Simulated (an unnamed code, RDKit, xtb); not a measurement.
# Isomers of C4H6F2SSi, a sample narrowed down, part 2 of 2

Which of a sample of isomers of C4H6F2SSi is the most stable in the gas at 298.15 K, and what are its properties? The sample is small against all isomers, and the most stable one of this formula need not be in it.

xtb, the unnamed code and PySCF; isolated molecules. Earlier steps stand in the parts before.

## (7) Harmonic analysis of the finalists

The lowest few in one piece go on as finalists. In this search the thermal terms come from GFN2-xTB at its own nearest minimum. The first, c799a:

start.xyz

```xyz
14
c799a
C     -2.947864     1.437529    -0.259938
C     -2.739220     1.626022    -1.575256
C     -0.895101     0.043673     0.313972
C     -2.282877     0.519727     0.714441
F     -3.937921     2.147376     0.324986
F     -3.096536    -0.606662     0.897604
S     -1.594143     0.863158    -2.677679
Si    -0.881226    -0.731561    -1.400877
H     -3.372651     2.369434    -2.071493
H      0.493138    -1.061597    -1.868602
H     -1.754948    -1.934805    -1.484238
H     -0.194709     0.896977     0.311583
H     -0.543202    -0.671422     1.075997
H     -2.254709     1.043257     1.687866
```

Run with:

```bash
$ xtb start.xyz --gfn 2 --ohess tight
```

Log, shortened:

```text
* xtb version 6.7.1
[...]
          :  # basis functions                  50          :
[...]
          :  # electrons                        46          :
[...]
          :  Hamiltonian                  GFN2-xTB          :
[...]
          :  net charge                          0          :
          :  unpaired electrons                  0          :
[...]
   *** convergence criteria satisfied after 13 iterations ***
[...]
   *** GEOMETRY OPTIMIZATION CONVERGED AFTER 17 ITERATIONS ***
[...]
   *** convergence criteria satisfied after 3 iterations ***
[...]
         ::                     SUMMARY                     ::
         :::::::::::::::::::::::::::::::::::::::::::::::::::::
         :: total energy             -26.068862668034 Eh    ::
         :: gradient norm              0.000281247209 Eh/a0 ::
         :: HOMO-LUMO gap              3.695320751283 eV    ::
         ::.................................................::
         :: SCC energy               -26.283970209004 Eh    ::
         :: -> isotropic ES            0.045266354563 Eh    ::
         :: -> anisotropic ES         -0.000153257479 Eh    ::
         :: -> anisotropic XC         -0.004479463501 Eh    ::
         :: -> dispersion             -0.012275913218 Eh    ::
         :: repulsion energy           0.215107540969 Eh    ::
         :: add. restraining           0.000000000000 Eh    ::
         :: total charge              -0.000000000000 e     ::
         :::::::::::::::::::::::::::::::::::::::::::::::::::::
[...]
        23        2.0000           -0.3836597             -10.4399 (HOMO)
        24                         -0.2478592              -6.7446 (LUMO)
[...]
molecular dipole:
                 x           y           z       tot (Debye)
 q only:        1.380      -0.624      -0.157
   full:        1.258      -0.379       0.395       3.488
molecular quadrupole (traceless):
[...]
          | TOTAL ENERGY              -26.068862668036 Eh   |
          | TOTAL ENTHALPY            -25.969849954660 Eh   |
          | TOTAL FREE ENERGY         -26.013335161661 Eh   |
          | GRADIENT NORM               0.000281338291 Eh/α |
[...]
```

## (8) Zero-point energy and free-energy terms

As xtb prints them, at 298.15 K, with its own treatment of low modes:

```csv
label,SMILES,spin,lowest mode (cm⁻¹),zero-point (kcal/mol),G − E (kcal/mol)
c799a,FC1=CS[SiH2]C[C@@H]1F,singlet,48,56.0,34.8
c494a,FC1=C(F)[SiH2]SCC1,singlet,52,56.2,34.8
c973b,FC(F)C1=C[SiH2]CS1,singlet,19,54.9,33.0
```

## (9) Energies at the top level

Each finalist gets a single point at CCSD(T)/def2-SVP + MP2/def2-TZVPP - MP2/def2-SVP.

c799a, CCSD(T)/def2-SVP:

input.yaml

```yaml
crystal:
  periodic: [false, false, false]
  atoms:
    - symbol: C
      position_ang: [-2.947864, 1.437529, -0.259938]
    - symbol: C
      position_ang: [-2.739220, 1.626022, -1.575256]
    - symbol: C
      position_ang: [-0.895101, 0.043673, 0.313972]
    - symbol: C
      position_ang: [-2.282877, 0.519727, 0.714441]
    - symbol: F
      position_ang: [-3.937921, 2.147376, 0.324986]
    - symbol: F
      position_ang: [-3.096536, -0.606662, 0.897604]
    - symbol: S
      position_ang: [-1.594143, 0.863158, -2.677679]
    - symbol: Si
      position_ang: [-0.881226, -0.731561, -1.400877]
    - symbol: H
      position_ang: [-3.372651, 2.369434, -2.071493]
    - symbol: H
      position_ang: [0.493138, -1.061597, -1.868602]
    - symbol: H
      position_ang: [-1.754948, -1.934805, -1.484238]
    - symbol: H
      position_ang: [-0.194709, 0.896977, 0.311583]
    - symbol: H
      position_ang: [-0.543202, -0.671422, 1.075997]
    - symbol: H
      position_ang: [-2.254709, 1.043257, 1.687866]
basis:
  gaussian:
    orbitals: def2-SVP
correlation:
  method: ccsd_t
  frozen_orbitals: {F: 1, S: 5, H: 0, Si: 5, C: 1}
```

Run with:

```bash
$ dft run input.yaml --threads 4 --pin off --max-ram 7830MiB --events-out events.jsonl --progress --plain --runs-dir runs
```

Log, shortened:

```text
Warning: RAYON_NUM_THREADS=4 ignored (pool sized by the plan → 4); use --threads N
Functional definition: HF
  name "HF"
[...]
1476 factors; integrals over basis functions are off by at most 1.2e-3 eV
[...]
mean field -28294.53925987 eV, -1039.8051390728 hartree, gradient 2.1e-6 eV, S^2 0.000000; 0 other end points of the search recorded, 0 dependent functions left out; unrestricted orbitals would lower it
16 core orbitals not correlated: weight in the atoms' cores, before any rotation towards them, 1.000 or more for the frozen orbitals, at most 0.000 for the correlated occupied ones
reference -28294.53925987 eV, -1039.8051390728 hartree; 23, 23 occupied and 111, 111 virtual orbitals, 1476 factors
second order -30.49811153 eV of doubles, -0.00000000 eV of singles
cycle   1  -31.26031982 eV  change   -7.6e-1 eV  update   1.3e-1
[...]
cycle   9  -32.23840966 eV  change   -7.4e-6 eV  update   3.1e-5
perturbative correction -1.00796914 eV, -0.0370421826 hartree
Total energy: -28327.78563867 eV, -1041.0269209584 hartree
```

It took 65 s on 4 threads of Arm Neoverse N1, shared host; peak memory 1.3 GiB.

## (10) c799a at MP2/def2-TZVPP

input.yaml

```yaml
crystal:
  periodic: [false, false, false]
  atoms:
    - {symbol: C, position_ang: [-2.947864, 1.437529, -0.259938]}
    - {symbol: C, position_ang: [-2.739220, 1.626022, -1.575256]}
    - {symbol: C, position_ang: [-0.895101, 0.043673, 0.313972]}
    - {symbol: C, position_ang: [-2.282877, 0.519727, 0.714441]}
    - {symbol: F, position_ang: [-3.937921, 2.147376, 0.324986]}
    - {symbol: F, position_ang: [-3.096536, -0.606662, 0.897604]}
    - {symbol: S, position_ang: [-1.594143, 0.863158, -2.677679]}
    - {symbol: Si, position_ang: [-0.881226, -0.731561, -1.400877]}
    - {symbol: H, position_ang: [-3.372651, 2.369434, -2.071493]}
    - {symbol: H, position_ang: [0.493138, -1.061597, -1.868602]}
    - {symbol: H, position_ang: [-1.754948, -1.934805, -1.484238]}
    - {symbol: H, position_ang: [-0.194709, 0.896977, 0.311583]}
    - {symbol: H, position_ang: [-0.543202, -0.671422, 1.075997]}
    - {symbol: H, position_ang: [-2.254709, 1.043257, 1.687866]}
basis:
  gaussian: {orbitals: def2-TZVPP}
total_charge: 0
correlation: {method: mp2, frozen_orbitals: {F: 1, S: 5, H: 0, Si: 5, C: 1}}
```

Run with:

```bash
$ dft run input.yaml --threads 4 --pin off --max-ram 7830MiB --events-out events.jsonl --progress --plain --runs-dir runs
```

Log:

```text
Warning: RAYON_NUM_THREADS=4 ignored (pool sized by the plan → 4); use --threads N
Functional definition: HF
  name "HF"
  exchange = exact_x
  correlation = 0
2145 factors; integrals over basis functions are off by at most 1.1e-3 eV
mean field evaluation 1: about -28307.9730 eV, gradient 3.8e1 eV
mean field evaluation 2: about -28308.4428 eV, gradient 3.9e1 eV
mean field evaluation 4: about -28312.5393 eV, gradient 5.4e0 eV
mean field evaluation 8: about -28312.6313 eV, gradient 3.9e-1 eV
mean field evaluation 16: about -28312.6321 eV, gradient 1.2e-6 eV
mean field -28312.63209962 eV, -1040.4700386698 hartree, gradient 1.2e-6 eV, S^2 0.000000; 0 other end points of the search recorded, 0 dependent functions left out; unrestricted orbitals would lower it
16 core orbitals not correlated: weight in the atoms' cores, before any rotation towards them, 1.000 or more for the frozen orbitals, at most 0.000 for the correlated occupied ones
reference -28312.63209962 eV, -1040.4700386698 hartree; 23, 23 occupied and 315, 315 virtual orbitals, 2145 factors
second order -38.99721459 eV of doubles, -0.00000000 eV of singles
Total energy: -28351.62931421 eV, -1041.9031598728 hartree
```

Wall time 22 s (4 threads of Arm Neoverse N1, shared host); peak memory 1.4 GiB.

## (11) c494a at CCSD(T)/def2-SVP

input.yaml

```yaml
crystal:
  periodic: [false, false, false]
  atoms:
    - {symbol: C, position_ang: [-2.661713, 1.404110, -0.810108]}
    - {symbol: C, position_ang: [-3.062824, 0.782422, 0.314650]}
    - {symbol: C, position_ang: [-0.726666, -0.167034, -1.354780]}
    - {symbol: C, position_ang: [-1.394665, 1.182885, -1.572446]}
    - {symbol: F, position_ang: [-3.446110, 2.344069, -1.358228]}
    - {symbol: F, position_ang: [-4.276214, 1.098790, 0.829225]}
    - {symbol: S, position_ang: [-0.123803, -0.446217, 0.367926]}
    - {symbol: Si, position_ang: [-2.056077, -0.458302, 1.295505]}
    - {symbol: H, position_ang: [-1.908179, -0.011837, 2.708388]}
    - {symbol: H, position_ang: [-2.733836, -1.790129, 1.278395]}
    - {symbol: H, position_ang: [-1.401848, -0.988751, -1.645442]}
    - {symbol: H, position_ang: [0.174949, -0.244583, -1.980082]}
    - {symbol: H, position_ang: [-0.684839, 2.003288, -1.356419]}
    - {symbol: H, position_ang: [-1.657542, 1.277854, -2.642254]}
basis:
  gaussian:
    orbitals: def2-SVP
correlation:
  method: ccsd_t
  frozen_orbitals: {F: 1, S: 5, H: 0, Si: 5, C: 1}
```

Run with:

```bash
$ dft run input.yaml --threads 4 --pin off --max-ram 7830MiB --events-out events.jsonl --progress --plain --runs-dir runs
```

Log, shortened:

```text
Warning: RAYON_NUM_THREADS=4 ignored (pool sized by the plan → 4); use --threads N
Functional definition: HF
  name "HF"
[...]
1478 factors; integrals over basis functions are off by at most 1.2e-3 eV
[...]
mean field -28294.42831031 eV, -1039.8010617515 hartree, gradient 2.3e-6 eV, S^2 0.000000; 0 other end points of the search recorded, 0 dependent functions left out
16 core orbitals not correlated: weight in the atoms' cores, before any rotation towards them, 1.000 or more for the frozen orbitals, at most 0.000 for the correlated occupied ones
reference -28294.42831031 eV, -1039.8010617515 hartree; 23, 23 occupied and 111, 111 virtual orbitals, 1478 factors
second order -30.46343709 eV of doubles, -0.00000000 eV of singles
cycle   1  -31.24354200 eV  change   -7.8e-1 eV  update   1.3e-1
[...]
cycle   9  -32.21814257 eV  change   -2.8e-5 eV  update   4.0e-5
perturbative correction -1.00458459 eV, -0.0369178027 hartree
Total energy: -28327.65103746 eV, -1041.0219744553 hartree
```

It took 65 s on 4 threads of Arm Neoverse N1, shared host; peak memory 1.3 GiB.

For c799a, c973b the log finds that unrestricted Hartree-Fock orbitals lie lower, a sign to watch the closed-shell reference there.

## (12) The ranking

Energies in kcal/mol from c799a; G adds the thermal terms to the CCSD(T)/def2-SVP + MP2/def2-TZVPP - MP2/def2-SVP energy. The columns left of the relaxed level are at the tight-binding geometries.

```csv
label,SMILES,spin,GFN2-xTB,HF/STO-3G,r2SCAN-D4/def2-SVP,"r2SCAN-D4/def2-SVP, relaxed",HF/def2-SVP,MP2/def2-SVP,CCSD(T)/def2-SVP + MP2/def2-TZVPP - MP2/def2-SVP,G,share at equilibrium,T1
c799a,FC1=CS[SiH2]C[C@@H]1F,singlet,0.0,0.0,0.0,0.0,0.0,0.0,0.0,0.0,99.3 %,0.012
c494a,FC1=C(F)[SiH2]SCC1,singlet,2.1,-1.1,2.4,3.1,2.6,3.4,3.0,3.0,0.7 %,0.012
c973b,FC(F)C1=C[SiH2]CS1,singlet,24.2,6.7,8.5,9.6,7.9,7.6,7.3,5.5,< 0.1 %,0.012
```

Lowest found: c799a, `FC1=CS[SiH2]C[C@@H]1F`, a singlet. Bond lengths: C1–C2 1.345 Å, C1–C4 1.495 Å, C3–C4 1.521 Å, C1–F5 1.351 Å, C4–F6 1.402 Å, C2–S7 1.763 Å, C3–Si8 1.882 Å, S7–Si8 2.164 Å, C2–H9 1.096 Å, Si8–H10 1.489 Å, Si8–H11 1.489 Å, C3–H12 1.104 Å, C3–H13 1.103 Å, C4–H14 1.106 Å. Some angles: C1–C2–S7 130.7°, C2–C1–C4 130.9°, C2–C1–F5 117.6°, C4–C1–F5 111.5°, C1–C4–C3 115.2°, C1–C4–F6 108.7°, C3–C4–F6 108.2°, C4–C3–Si8 112.1°, C2–S7–Si8 99.4°, C3–Si8–S7 103.4°.

```xyz
14

C    -2.9479    1.4375   -0.2599
C    -2.7392    1.6260   -1.5753
C    -0.8951    0.0437    0.3140
C    -2.2829    0.5197    0.7144
F    -3.9379    2.1474    0.3250
F    -3.0965   -0.6067    0.8976
S    -1.5941    0.8632   -2.6777
Si   -0.8812   -0.7316   -1.4009
H    -3.3727    2.3694   -2.0715
H     0.4931   -1.0616   -1.8686
H    -1.7549   -1.9348   -1.4842
H    -0.1947    0.8970    0.3116
H    -0.5432   -0.6714    1.0760
H    -2.2547    1.0433    1.6879
```

## (13) What came out

This closing draws on all 2 parts.

| quantity | value |
| --- | --- |
| lowest structure found | FC1=CS[SiH2]C[C@@H]1F, singlet |
| next finalist | FC1=C(F)[SiH2]SCC1, singlet, 3.0 kcal/mol higher in G |
| share at equilibrium, among the finalists | 99.3 % |
| funnel | 6 starts, 5 minima at GFN2-xTB, 7 screening runs, 3 relaxed, 3 ranked |

**Reading.** The search ends on `FC1=CS[SiH2]C[C@@H]1F`. The margin, 3.0 kcal/mol, is modest. GFN2-xTB, r2SCAN-D4/def2-SVP, r2SCAN-D4/def2-SVP, relaxed, HF/def2-SVP and MP2/def2-SVP already put its bonding pattern lowest among the structures in one piece; HF/STO-3G favours the singlet FC1=C(F)[SiH2]SCC1. Lowest found is not proven lowest: the search is finite, and each finalist counts with one conformer. Only 4 drawn patterns were tried, so whole families of isomers are missing, and the result ranks this sample alone.
